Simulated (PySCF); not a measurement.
# RuCl₄+: ligand-field states

Wanted: ligand-field states for RuCl₄+.

Computed with PySCF 2.14.0 and routines of our own; the level stands in each step. Atoms count from 0.

## 1. The system as given

5 atoms, charge 1, states of the metal's open shell are computed; geometry from: model geometry, bond lengths from ionic radii.

## 2. Ligand-field states: state-averaged CASSCF

Job settings and geometry (Å):

```
{"job": {"kind": "lf", "basis": {"metal": "x2c-TZVPall", "ligand": "x2c-SVPall"}, "nevpt": true}, "charge": 1, "metal": "Ru", "open_shell": "d3"}
Ru     0.000000     0.000000     0.000000
Cl     1.244190     1.244190     1.244190
Cl    -1.244190    -1.244190     1.244190
Cl    -1.244190     1.244190    -1.244190
Cl     1.244190    -1.244190    -1.244190
```

Method: state-averaged CASSCF of the metal d shell, SC-NEVPT2 on the averaged canonical orbitals, state-interaction spin-orbit coupling.

Command:

```bash
OMP_NUM_THREADS=1 python lf_run.py task.json out
```

One launch serves the whole session: the jobs run in the order shown.

Standard output:

```text
basis functions 135, electrons 111, active (3e, 5o)
stage 1: DIIS on the effective Fock matrix, level shift 0.30
cycle   1  E = -6369.6824686366  dE = -6.370e+03  max|g| = 8.058e-01
cycle   2  E = -6368.6547137977  dE =  1.028e+00  max|g| = 5.993e-01
cycle   3  E = -6370.0212767844  dE = -1.367e+00  max|g| = 5.219e-01
cycle   4  E = -6368.5143157350  dE =  1.507e+00  max|g| = 7.110e-01
cycle   5  E = -6365.2990476079  dE =  3.215e+00  max|g| = 1.930e+00
cycle   6  E = -6365.5255910472  dE = -2.265e-01  max|g| = 1.771e+00
cycle   7  E = -6367.2508629150  dE = -1.725e+00  max|g| = 1.450e+00
cycle   8  E = -6368.5480319817  dE = -1.297e+00  max|g| = 1.360e+00
cycle   9  E = -6369.2187764184  dE = -6.707e-01  max|g| = 1.196e+00
cycle  10  E = -6369.7844939034  dE = -5.657e-01  max|g| = 9.496e-01
cycle  11  E = -6370.1348597146  dE = -3.504e-01  max|g| = 7.422e-01
cycle  12  E = -6370.3048486214  dE = -1.700e-01  max|g| = 5.733e-01
cycle  13  E = -6370.4081617135  dE = -1.033e-01  max|g| = 4.428e-01
cycle  14  E = -6370.5236733308  dE = -1.155e-01  max|g| = 2.526e-01
cycle  15  E = -6370.5602782588  dE = -3.660e-02  max|g| = 1.200e-01
stage 2: quasi-Newton rotations from the point of smallest gradient
cycle  18  E = -6370.5725779187  dE = -1.230e-02  max|g| = 2.060e-02
cycle  19  E = -6370.5733444187  dE = -7.665e-04  max|g| = 5.155e-03
cycle  20  E = -6370.5734883229  dE = -1.439e-04  max|g| = 2.417e-03
cycle  21  E = -6370.5735130665  dE = -2.474e-05  max|g| = 1.083e-03
cycle  22  E = -6370.5735218748  dE = -8.808e-06  max|g| = 3.321e-04
cycle  23  E = -6370.5735224086  dE = -5.338e-07  max|g| = 1.309e-04
cycle  24  E = -6370.5735224725  dE = -6.388e-08  max|g| = 3.125e-05
cycle  25  E = -6370.5735224782  dE = -5.718e-09  max|g| = 1.260e-05
cycle  26  E = -6370.5735224789  dE = -7.203e-10  max|g| = 4.817e-06
converged average energy = -6370.5735224789

 mult deg   label        CASSCF/cm-1   NEVPT2/cm-1
   2   2   2E                  0.0           0.0
   4   3   4T1              3559.6        5739.6
   2   3   2T1             11541.0       11740.9
   2   3   2T2             12845.6       13114.3
   2   3   2T1             15308.1       14167.5
   4   3   4T2             17041.1       18675.6
   2   3   2T2             20831.3       19587.5
   4   3   4T1             22886.9       21187.3
   2   1   2A1             22981.6       22937.9
   2   2   2E              25639.8       24236.1
   2   3   2T1             27014.8       24951.1
   2   3   2T2             29034.9       25287.5
   2   3   2T1             31014.9       26978.5
   2   1   2A2             30650.1       26983.2
   2   3   2T2             31096.0       27153.2
   4   1   4A2             31815.3       31637.7
   2   2   2E              36316.1       31884.9
   2   3   2T1             40982.2       35573.7
   2   2   2E              47886.2       36534.3
   2   3   2T2             51575.0       39198.7

spin-orbit levels / cm-1
      0.00  x4  2E 0.97
   5700.11  x2  4T1 1.00
   5783.62  x4  4T1 0.97
   6092.48  x4  4T1 0.99
   6320.90  x2  4T1 0.99
  11752.75  x2  2T1 0.99
  11958.67  x4  2T1 0.97
  13092.81  x2  2T2 0.98
  13234.95  x4  2T2 0.92 4T2 0.03
  14186.23  x2  2T1 0.98
  14329.16  x4  2T1 0.94
  18907.54  x2  4T2 0.98
  19013.11  x4  4T2 0.98
  19026.96  x2  4T2 0.99
  19028.76  x4  4T2 0.96
  19696.46  x4  2T2 0.94 4T1 0.04
  19729.33  x2  2T2 0.90 4T1 0.09
  21180.65  x2  4T1 0.99
  21420.58  x4  4T1 0.97
  21681.84  x4  4T1 0.95 2T2 0.04
```

Wall time 12 s (1 thread of Arm Neoverse V2, shared host); peak memory 0.33 GiB.

Warnings kept with the result: an active orbital is not mainly the metal shell.

An active orbital is only 53 % metal, under the run's own bar for a metal shell, so levels, ζ, ground spin and magnetism of this run may not be those of the metal's shell and are not read here.

## 3. Ligand-field states: state-averaged CASSCF (bond length × 0.92)

Job settings and geometry (Å):

```
{"job": {"kind": "lf", "basis": {"metal": "x2c-TZVPall", "ligand": "x2c-SVPall"}, "nevpt": true, "reuse": true}, "charge": 1, "metal": "Ru", "open_shell": "d3"}
Ru     0.000000     0.000000     0.000000
Cl     1.144654     1.144654     1.144655
Cl    -1.144654    -1.144654     1.144655
Cl    -1.144654     1.144654    -1.144655
Cl     1.144654    -1.144654    -1.144655
```

Method: state-averaged CASSCF of the metal d shell, SC-NEVPT2 on the averaged canonical orbitals, state-interaction spin-orbit coupling.

Standard output:

```text
basis functions 135, electrons 111, active (3e, 5o)
start from the orbitals of the previous structure
stage 1: DIIS on the effective Fock matrix, level shift 0.30
cycle   1  E = -6366.0727672944  dE = -6.366e+03  max|g| = 7.057e+00
cycle   2  E = -6368.6576038069  dE = -2.585e+00  max|g| = 7.340e-01
cycle   3  E = -6369.3835627000  dE = -7.260e-01  max|g| = 9.194e-01
cycle   4  E = -6369.4306385722  dE = -4.708e-02  max|g| = 1.649e-01
cycle   5  E = -6369.4758546691  dE = -4.522e-02  max|g| = 8.604e-02
cycle   6  E = -6369.5387704096  dE = -6.292e-02  max|g| = 2.230e-01
cycle   7  E = -6369.6913839018  dE = -1.526e-01  max|g| = 4.102e-01
cycle   8  E = -6370.1444050261  dE = -4.530e-01  max|g| = 3.909e-01
cycle   9  E = -6370.3668941586  dE = -2.225e-01  max|g| = 2.149e-01
cycle  10  E = -6370.4449332794  dE = -7.804e-02  max|g| = 1.135e-01
cycle  11  E = -6370.4651979240  dE = -2.026e-02  max|g| = 6.589e-02
cycle  12  E = -6370.4751543240  dE = -9.956e-03  max|g| = 5.750e-02
cycle  13  E = -6370.4821569777  dE = -7.003e-03  max|g| = 2.958e-02
cycle  14  E = -6370.4841446673  dE = -1.988e-03  max|g| = 2.083e-02
cycle  15  E = -6370.4847041766  dE = -5.595e-04  max|g| = 1.510e-02
stage 2: quasi-Newton rotations from the point of smallest gradient
cycle  17  E = -6370.4850557718  dE = -3.516e-04  max|g| = 9.513e-03
cycle  18  E = -6370.4850577606  dE = -1.989e-06  max|g| = 1.146e-02
cycle  19  E = -6370.4852086631  dE = -1.509e-04  max|g| = 1.119e-03
cycle  20  E = -6370.4852112691  dE = -2.606e-06  max|g| = 4.412e-04
cycle  21  E = -6370.4852119218  dE = -6.527e-07  max|g| = 1.224e-04
cycle  22  E = -6370.4852119690  dE = -4.721e-08  max|g| = 6.306e-05
cycle  23  E = -6370.4852119834  dE = -1.446e-08  max|g| = 1.439e-05
cycle  24  E = -6370.4852119839  dE = -5.166e-10  max|g| = 4.655e-06
converged average energy = -6370.4852119839

 mult deg   label        CASSCF/cm-1   NEVPT2/cm-1
   2   2   2E                  0.0           0.0
   4   3   4T1              7941.7        8958.6
   2   3   2T1             15198.0       14478.5
   2   3   2T2             16534.3       15660.4
   2   3   2T1             19459.2       16637.4
   2   3   2T2             24297.9       21428.4
   4   3   4T2             24876.8       24582.3
   4   3   4T1             30252.9       26927.1
   2   1   2A1             30420.3       28515.0
   2   2   2E              32835.1       29666.3
   2   3   2T1             34083.4       30447.5
   2   3   2T2             35977.5       30821.9
   2   1   2A2             37251.6       32091.3
   2   3   2T1             38500.2       32251.4
   2   3   2T2             38615.1       32792.3
   2   2   2E              43819.3       37161.0
   4   1   4A2             43675.4       40470.2
   2   3   2T1             51590.8       44334.2
   2   2   2E              57189.5       45154.5
   2   3   2T2             61058.8       47738.2

spin-orbit levels / cm-1
      0.00  x4  2E 0.99
   8967.60  x2  4T1 1.00
   9004.61  x4  4T1 0.99
   9148.90  x4  4T1 0.99
   9251.71  x2  4T1 1.00
  14510.08  x2  2T1 0.99
  14600.81  x4  2T1 0.99
  15688.65  x2  2T2 0.99
  15745.08  x4  2T2 0.98
  16707.70  x4  2T1 0.98
  16713.33  x2  2T1 0.99
  21481.19  x2  2T2 0.98
  21555.97  x4  2T2 0.99
  24762.21  x4  4T2 0.99
  24771.75  x2  4T2 1.00
  24775.37  x2  4T2 0.99
  24800.71  x4  4T2 0.98
  26931.56  x2  4T1 0.99
  27071.85  x4  4T1 0.98
  27219.02  x4  4T1 0.99
```

It took 9 s on 1 thread of Arm Neoverse V2, shared host; peak memory 0.34 GiB.

Warnings kept with the result: an active orbital is not mainly the metal shell.

An active orbital is only 48 % metal, under the run's own bar for a metal shell, so levels, ζ, ground spin and magnetism of this run may not be those of the metal's shell and are not read here.

## 4. Ligand-field states: state-averaged CASSCF (bond length × 0.96)

Job settings and geometry (Å):

```
{"job": {"kind": "lf", "basis": {"metal": "x2c-TZVPall", "ligand": "x2c-SVPall"}, "nevpt": true, "reuse": true}, "charge": 1, "metal": "Ru", "open_shell": "d3"}
Ru     0.000000     0.000000     0.000000
Cl     1.194422     1.194422     1.194423
Cl    -1.194422    -1.194422     1.194423
Cl    -1.194422     1.194422    -1.194423
Cl     1.194422    -1.194422    -1.194423
```

Level: state-averaged CASSCF of the metal d shell, SC-NEVPT2 on the averaged canonical orbitals, state-interaction spin-orbit coupling.

Standard output:

```text
basis functions 135, electrons 111, active (3e, 5o)
start from the orbitals of the previous structure
stage 1: DIIS on the effective Fock matrix, level shift 0.30
cycle   1  E = -6369.1038514446  dE = -6.369e+03  max|g| = 4.807e+00
cycle   2  E = -6370.4961650728  dE = -1.392e+00  max|g| = 3.185e-01
cycle   3  E = -6370.5402968574  dE = -4.413e-02  max|g| = 7.423e-02
cycle   4  E = -6370.5331106402  dE =  7.186e-03  max|g| = 1.331e-01
cycle   5  E = -6370.5460697215  dE = -1.296e-02  max|g| = 6.816e-02
cycle   6  E = -6370.5500438678  dE = -3.974e-03  max|g| = 1.401e-02
cycle   7  E = -6370.5502459286  dE = -2.021e-04  max|g| = 3.943e-03
cycle   8  E = -6370.5502684993  dE = -2.257e-05  max|g| = 2.119e-03
cycle   9  E = -6370.5502729124  dE = -4.413e-06  max|g| = 1.408e-03
cycle  10  E = -6370.5502744573  dE = -1.545e-06  max|g| = 9.162e-04
cycle  11  E = -6370.5502749763  dE = -5.190e-07  max|g| = 5.425e-04
cycle  12  E = -6370.5502751436  dE = -1.674e-07  max|g| = 3.066e-04
cycle  13  E = -6370.5502751924  dE = -4.875e-08  max|g| = 1.765e-04
cycle  14  E = -6370.5502752080  dE = -1.560e-08  max|g| = 1.067e-04
cycle  15  E = -6370.5502752135  dE = -5.556e-09  max|g| = 6.900e-05
cycle  16  E = -6370.5502752157  dE = -2.177e-09  max|g| = 4.395e-05
cycle  17  E = -6370.5502752165  dE = -7.767e-10  max|g| = 3.019e-05
cycle  18  E = -6370.5502752168  dE = -3.320e-10  max|g| = 2.159e-05
cycle  19  E = -6370.5502752170  dE = -1.528e-10  max|g| = 1.633e-05
cycle  20  E = -6370.5502752171  dE = -8.549e-11  max|g| = 1.258e-05
cycle  21  E = -6370.5502752171  dE = -2.638e-11  max|g| = 1.074e-05
cycle  22  E = -6370.5502752171  dE = -1.091e-11  max|g| = 9.437e-06
converged average energy = -6370.5502752171

 mult deg   label        CASSCF/cm-1   NEVPT2/cm-1
   2   2   2E                  0.0           0.0
   4   3   4T1              5607.5        7093.3
   2   3   2T1             13264.5       12894.3
   2   3   2T2             14550.0       14124.6
   2   3   2T1             17253.4       15162.8
   2   3   2T2             22512.5       20269.8
   4   3   4T2             20619.5       21149.9
   4   3   4T1             26263.5       23623.9
   2   1   2A1             26418.5       25315.7
   2   2   2E              28971.6       26559.2
   2   3   2T1             30245.8       27285.0
   2   3   2T2             32194.2       27610.0
   2   1   2A2             33736.3       29187.9
   2   3   2T1             34468.0       29217.9
   2   3   2T2             34510.3       29626.0
   2   2   2E              39861.3       34262.9
   4   1   4A2             37178.9       35451.7
   2   3   2T1             45782.3       39464.5
   2   2   2E              51973.8       40279.3
   2   3   2T2             55844.0       43027.0

spin-orbit levels / cm-1
      0.00  x4  2E 0.98
   7068.20  x2  4T1 1.00
   7126.38  x4  4T1 0.98
   7370.14  x4  4T1 0.99
   7544.99  x2  4T1 1.00
  12905.76  x2  2T1 0.99
  13066.59  x4  2T1 0.98
  14125.45  x2  2T2 0.99
  14235.87  x4  2T2 0.95
  15206.24  x2  2T1 0.99
  15282.16  x4  2T1 0.97
  20392.43  x4  2T2 0.98
  20400.76  x2  2T2 0.97
  21355.81  x2  4T2 0.99
  21414.91  x4  4T2 0.99
  21424.75  x2  4T2 0.99
  21430.27  x4  4T2 0.97
  23615.32  x2  4T1 0.99
  23806.23  x4  4T1 0.98
  24011.59  x4  4T1 0.98
```

Wall time 8.6 s (1 thread of Arm Neoverse V2, shared host); peak memory 0.34 GiB.

Warnings kept with the result: an active orbital is not mainly the metal shell.

An active orbital is only 51 % metal, under the run's own bar for a metal shell, so levels, ζ, ground spin and magnetism of this run may not be those of the metal's shell and are not read here.

## 5. Ligand-field states: state-averaged CASSCF (bond length × 1.04)

Job settings and geometry (Å):

```
{"job": {"kind": "lf", "basis": {"metal": "x2c-TZVPall", "ligand": "x2c-SVPall"}, "nevpt": true, "reuse": true}, "charge": 1, "metal": "Ru", "open_shell": "d3"}
Ru     0.000000     0.000000     0.000000
Cl     1.293957     1.293957     1.293958
Cl    -1.293957    -1.293957     1.293958
Cl    -1.293957     1.293957    -1.293958
Cl     1.293957    -1.293957    -1.293958
```

Method: state-averaged CASSCF of the metal d shell, SC-NEVPT2 on the averaged canonical orbitals, state-interaction spin-orbit coupling.

Standard output:

```text
basis functions 135, electrons 111, active (3e, 5o)
start from the orbitals of the previous structure
stage 1: DIIS on the effective Fock matrix, level shift 0.30
cycle   1  E = -6367.6172634039  dE = -6.368e+03  max|g| = 5.704e+00
cycle   2  E = -6370.4447840397  dE = -2.828e+00  max|g| = 4.163e-01
cycle   3  E = -6370.5344407866  dE = -8.966e-02  max|g| = 1.557e-01
cycle   4  E = -6370.5065596664  dE =  2.788e-02  max|g| = 2.512e-01
cycle   5  E = -6370.5449433203  dE = -3.838e-02  max|g| = 1.605e-01
cycle   6  E = -6370.5649155069  dE = -1.997e-02  max|g| = 5.625e-02
cycle   7  E = -6370.5674527468  dE = -2.537e-03  max|g| = 2.651e-02
cycle   8  E = -6370.5679540889  dE = -5.013e-04  max|g| = 1.638e-02
cycle   9  E = -6370.5680910373  dE = -1.369e-04  max|g| = 1.182e-02
cycle  10  E = -6370.5681632042  dE = -7.217e-05  max|g| = 7.916e-03
...
cycle  33  E = -6370.5682175020  dE = -2.717e-09  max|g| = 1.814e-04
cycle  34  E = -6370.5682175053  dE = -3.317e-09  max|g| = 1.700e-04
cycle  35  E = -6370.5682175096  dE = -4.321e-09  max|g| = 1.542e-04
cycle  36  E = -6370.5682175141  dE = -4.497e-09  max|g| = 1.349e-04
cycle  37  E = -6370.5682175179  dE = -3.756e-09  max|g| = 1.149e-04
cycle  38  E = -6370.5682175206  dE = -2.718e-09  max|g| = 9.852e-05
cycle  39  E = -6370.5682175231  dE = -2.526e-09  max|g| = 8.087e-05
cycle  40  E = -6370.5682175252  dE = -2.062e-09  max|g| = 6.311e-05
stage 2: quasi-Newton rotations from the point of smallest gradient
cycle  43  E = -6370.5682175277  dE = -2.511e-09  max|g| = 1.178e-05
cycle  44  E = -6370.5682175282  dE = -5.175e-10  max|g| = 5.786e-06
converged average energy = -6370.5682175282

 mult deg   label        CASSCF/cm-1   NEVPT2/cm-1
   2   2   2E                  0.0           0.0
   4   3   4T1              1645.2        5079.2
   2   3   2T1              9876.4       11192.0
   2   3   2T2             11310.1       12869.2
   2   3   2T1             13495.0       13916.2
   4   3   4T2             13967.2       17465.1
   2   3   2T2             19193.7       19705.0
   4   3   4T1             19937.6       19928.6
   2   1   2A1             19904.1       21649.8
   2   2   2E              22640.3       22971.2
   2   3   2T1             24238.3       23749.4
   2   3   2T2             26314.1       24152.3
   2   3   2T2             28252.4       25657.8
   2   1   2A2             27791.1       25761.1
   2   3   2T1             27973.2       25797.2
   4   1   4A2             27436.3       29273.2
   2   2   2E              33206.4       30307.4
   2   3   2T1             37010.9       32881.8
   2   2   2E              44645.3       34141.7
   2   3   2T2             48079.3       36452.5

spin-orbit levels / cm-1
      0.00  x4  2E 0.96 4T1 0.04
   5026.78  x2  4T1 1.00
   5128.16  x4  4T1 0.96 2E 0.03
   5480.50  x4  4T1 0.99
   5745.72  x2  4T1 0.99
  11210.91  x2  2T1 0.99
  11437.60  x4  2T1 0.97
  12815.05  x2  2T2 0.98
  12973.95  x4  2T2 0.89 4T2 0.05 2T1 0.04
  13899.70  x2  2T1 0.98
  14099.04  x4  2T1 0.92 2T2 0.04
  17717.72  x2  4T2 0.98
  17845.64  x4  4T2 0.98
  17863.48  x2  4T2 0.99
  17872.96  x4  4T2 0.94 2T2 0.04
  19647.56  x2  2T2 0.61 4T1 0.38
  19681.70  x4  2T2 0.72 4T1 0.26
  19919.92  x2  4T1 0.98
  20208.27  x4  4T1 0.94
  20597.89  x4  4T1 0.75 2T2 0.24
```

It took 13 s on 1 thread of Arm Neoverse V2, shared host; peak memory 0.34 GiB.

Warnings kept with the result: an active orbital is not mainly the metal shell.

An active orbital is only 54 % metal, under the run's own bar for a metal shell, so levels, ζ, ground spin and magnetism of this run may not be those of the metal's shell and are not read here.

## 6. Ligand-field states: state-averaged CASSCF (bond length × 1.08)

Job settings and geometry (Å):

```
{"job": {"kind": "lf", "basis": {"metal": "x2c-TZVPall", "ligand": "x2c-SVPall"}, "nevpt": true, "reuse": true}, "charge": 1, "metal": "Ru", "open_shell": "d3"}
Ru     0.000000     0.000000     0.000000
Cl     1.343725     1.343725     1.343725
Cl    -1.343725    -1.343725     1.343725
Cl    -1.343725     1.343725    -1.343725
Cl     1.343725    -1.343725    -1.343725
```

Level: state-averaged CASSCF of the metal d shell, SC-NEVPT2 on the averaged canonical orbitals, state-interaction spin-orbit coupling.

Standard output:

```text
basis functions 135, electrons 111, active (3e, 5o)
start from the orbitals of the previous structure
stage 1: DIIS on the effective Fock matrix, level shift 0.30
cycle   1  E = -6370.0712227901  dE = -6.370e+03  max|g| = 1.782e+00
cycle   2  E = -6370.5212201600  dE = -4.500e-01  max|g| = 1.511e-01
cycle   3  E = -6370.5234582162  dE = -2.238e-03  max|g| = 1.459e-01
cycle   4  E = -6370.5422226697  dE = -1.876e-02  max|g| = 3.885e-02
cycle   5  E = -6370.5418547957  dE =  3.679e-04  max|g| = 4.929e-02
cycle   6  E = -6370.5432364615  dE = -1.382e-03  max|g| = 2.940e-02
cycle   7  E = -6370.5438697349  dE = -6.333e-04  max|g| = 1.118e-02
cycle   8  E = -6370.5439566137  dE = -8.688e-05  max|g| = 7.228e-03
cycle   9  E = -6370.5439909967  dE = -3.438e-05  max|g| = 4.663e-03
cycle  10  E = -6370.5440057519  dE = -1.476e-05  max|g| = 2.678e-03
...
cycle  34  E = -6370.5440167203  dE =  5.673e-08  max|g| = 3.143e-04
cycle  35  E = -6370.5440166040  dE =  1.163e-07  max|g| = 3.734e-04
cycle  36  E = -6370.5440163815  dE =  2.225e-07  max|g| = 4.397e-04
cycle  37  E = -6370.5440159135  dE =  4.679e-07  max|g| = 7.632e-04
cycle  38  E = -6370.5440149227  dE =  9.909e-07  max|g| = 1.078e-03
stage 2: quasi-Newton rotations from the point of smallest gradient
cycle  40  E = -6370.5440167103  dE = -2.246e-07  max|g| = 2.082e-04
cycle  42  E = -6370.5440167990  dE = -8.870e-08  max|g| = 1.397e-04
cycle  43  E = -6370.5440168930  dE = -9.393e-08  max|g| = 9.501e-05
cycle  44  E = -6370.5440169114  dE = -1.842e-08  max|g| = 3.060e-05
cycle  45  E = -6370.5440169160  dE = -4.565e-09  max|g| = 9.738e-06
converged average energy = -6370.5440169160

 mult deg   label        CASSCF/cm-1   NEVPT2/cm-1
   2   2   2E                  0.0           0.0
   4   3   4T1              -492.8        5573.8
   2   3   2T1              7902.7       11690.2
   2   3   2T2              9660.7       13952.2
   2   3   2T1             11514.8       15014.2
   4   3   4T2             10994.0       18240.8
   4   3   4T1             16994.7       20572.1
   2   3   2T2             17354.7       21372.9
   2   1   2A1             16742.3       22132.3
   2   2   2E              19537.3       23456.5
   2   3   2T1             21550.1       24417.3
   2   3   2T2             23695.2       24745.5
   2   3   2T2             25645.3       25933.6
   2   1   2A2             24711.0       26222.1
   2   3   2T1             24983.2       26289.2
   4   1   4A2             23748.1       28834.6
   2   2   2E              30412.1       30221.4
   2   3   2T1             33527.7       31877.2
   2   2   2E              41839.3       33654.0
   2   3   2T2             45063.7       35268.2

spin-orbit levels / cm-1
      0.00  x2  2E 0.96 4T1 0.03
      0.01  x2  2E 0.96 4T1 0.03
   5477.48  x2  4T1 1.00
   5565.45  x4  4T1 0.97
   5961.22  x4  4T1 0.99
   6249.63  x2  4T1 0.99
  11698.23  x2  2T1 0.99
  11913.49  x4  2T1 0.98
  13830.33  x2  2T2 0.97
  14014.09  x4  2T2 0.88 4T2 0.05 2T1 0.04
  14921.92  x2  2T1 0.97
  15177.61  x2  2T1 0.91 2T2 0.04 4T1 0.03
  15177.62  x2  2T1 0.91 2T2 0.04 4T1 0.03
  18462.13  x2  4T2 0.98
  18594.79  x4  4T2 0.98
  18616.57  x2  4T2 0.99
  18622.28  x4  4T2 0.93 2T2 0.05
  20518.65  x2  4T1 0.98
  20705.16  x2  4T1 0.79 2T2 0.20
  20738.92  x4  4T1 0.85 2T2 0.11
  20883.71  x4  4T1 0.89 2T2 0.09
  21726.19  x4  2T2 0.77 4T1 0.20
```

It took 13 s on 1 thread of Arm Neoverse V2, shared host; peak memory 0.34 GiB.

Warnings kept with the result: an active orbital is not mainly the metal shell.

An active orbital is only 54 % metal, under the run's own bar for a metal shell, so levels, ζ, ground spin and magnetism of this run may not be those of the metal's shell and are not read here.

## 7. What came out

```
           quantity                          value
ligand-field states  no level gives a usable value
```

What this shows: Steps 2, 3, 4, 5, 6 are set aside: its active space failed the test for the metal's shell.
